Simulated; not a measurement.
**SiRuCl: from a guess to a relaxed structure**

Where does this trial cell of SiRuCl go when cell and atoms are let free?

Method: DFT PBE, scalar-relativistic, plane waves, PAW.

### 1 The system as given

The structure is hexagonal, space group P6_3/mmc (No. 194). Conventional cell: a = 4.231 Å, b = 4.231 Å, c = 8.002 Å, α = 90.00°, β = 90.00°, γ = 120.00°. Si (site symmetry -6m2) is surrounded by 3 Cl at 2.44 Å and 6 Ru at 3.16 Å. Around Ru (site symmetry -3m) lie 6 Si at 3.16 Å and 6 Cl at 3.16 Å. Cl (site symmetry -6m2) has 3 Si at 2.44 Å and 6 Ru at 3.16 Å as nearest neighbours.

Structure file:

```
CELL_PARAMETERS angstrom
4.23111 0.00000 0.00000
-2.11555 3.66425 0.00000
0.00000 0.00000 8.00239
ATOMIC_POSITIONS crystal
Si 0.33333 0.66667 0.75000
Si 0.66667 0.33333 0.25000
Ru 0.00000 0.00000 0.00000
Ru 0.00000 0.00000 0.50000
Cl 0.33333 0.66667 0.25000
Cl 0.66667 0.33333 0.75000
```

A structure generator made this guess: species swapped into a database cell of BaBiAu (P6_3/mmc, No. 194), with Cl on the Ba sites, Si on the Bi sites and Ru on the Au sites. The dimensions are guesses.

### 2 Probe: one point on a coarse mesh

Input file input.yaml:

```yaml
crystal:
  lattice:
    - [4.2311074, 0.0, 0.0]
    - [-2.1155537, 3.66424649, 0.0]
    - [0.0, 0.0, 8.00238719]
  atoms:
    - { symbol: Si, position: [0.33333333, 0.66666667, 0.75] }
    - { symbol: Si, position: [0.66666667, 0.33333333, 0.25] }
    - { symbol: Ru, position: [0.0, 0.0, 0.0], spin: 1.0 }
    - { symbol: Ru, position: [0.0, 0.0, 0.5], spin: 1.0 }
    - { symbol: Cl, position: [0.33333333, 0.66666667, 0.25] }
    - { symbol: Cl, position: [0.66666667, 0.33333333, 0.75] }
basis:
  ecutwfc: 420
kpoints:
  mp_grid: { grid: [6, 6, 2] }
hamiltonian:
  xc: pbe
scf:
  occupations: { method: gaussian, width: 0.1 }
  lower_state_search: "off"
output:
  forces: true
  stress: true
  eigenvalues: true
  populations: true
magnetization:
  spin_polarized: true
```

Command:

```
dft run input.yaml --threads 1 --pin off --max-ram 2560MiB --backend cpu --events-out ev --progress --plain --runs-dir out
```

The log of the run (excerpt; [...] marks lines left out):

```text
Warning: RAYON_NUM_THREADS=1 ignored (pool sized by the plan → 1); use --threads N
[...]
Pseudopotentials: kind: paw
Pseudopotential: Si, paw, valence charge 4, recommended cutoff 420 eV (normal), Si.paw
Pseudopotential: Ru, paw, valence charge 16, recommended cutoff 420 eV (normal), Ru.paw
Pseudopotential: Cl, paw, valence charge 7, recommended cutoff 420 eV (normal), Cl.paw
Functional definition: PBE
[...]
Crystal: 6 atoms, lattice volume = 124.068 Å³
Basis set: ecut = 420 eV, 2409 PW (Γ), exchange–correlation on 60×60×108 points (8 copies of the dense FFT grid, shifted against one another)
Bands: 34, of which v1, the nominal top of the filled ones, is band 27 counted from 1 (26 counted from 0)
[...]
  atom   3  Ru    -0.00000000     0.00000000     0.00000000
  atom   4  Ru     0.00000000     0.00000000     0.00000000
  atom   5  Cl    -0.00000000     0.00000000     0.00000000
  atom   6  Cl     0.00000000    -0.00000000     0.00000000
[...]
--- Stress (GPa, compression-positive) ---
       -0.159159      -0.000000      -0.000000
       -0.000000      -0.159159      -0.000000
       -0.000000      -0.000000     -13.163503
  P = ⅓ Tr σ = -4.4939 GPa (-44.939 kbar)
--- Band table (eV; the first three rows and the last of 28) ---
[...]
--- Löwdin populations: 6 sites ---
  site symbol       q [e]    m [muB]
     0     Si      4.0262    -0.0133
     1     Si      4.0262    -0.0133
     2     Ru     15.7904     2.1009
     3     Ru     15.7904     2.1009
     4     Cl      6.9880     0.0834
     5     Cl      6.9880     0.0834
  spilling = 0.007236 (of n_electrons = 54.000000)
```

Wall time 21 s (1 thread of Arm Neoverse V1, shared host); peak memory 0.41 GiB.

Site by site:

| atom | moment in the atom's sphere (μB) | Löwdin electrons |
| --- | --- | --- |
| Si1 | 0.01 | 4.03 |
| Si2 | 0.01 | 4.03 |
| Ru3 | 1.99 | 15.79 |
| Ru4 | 1.99 | 15.79 |
| Cl5 | 0.08 | 6.99 |
| Cl6 | 0.08 | 6.99 |

The Löwdin counts miss 0.39 of the 54 electrons, which the atomic orbitals do not span, so they are no charges.

Read-out: pressure -4.5 GPa, largest force 0.00 eV/Å, gap on this mesh none (metal). A cheap, loose relaxation comes first.

[end of part 1 of 4]
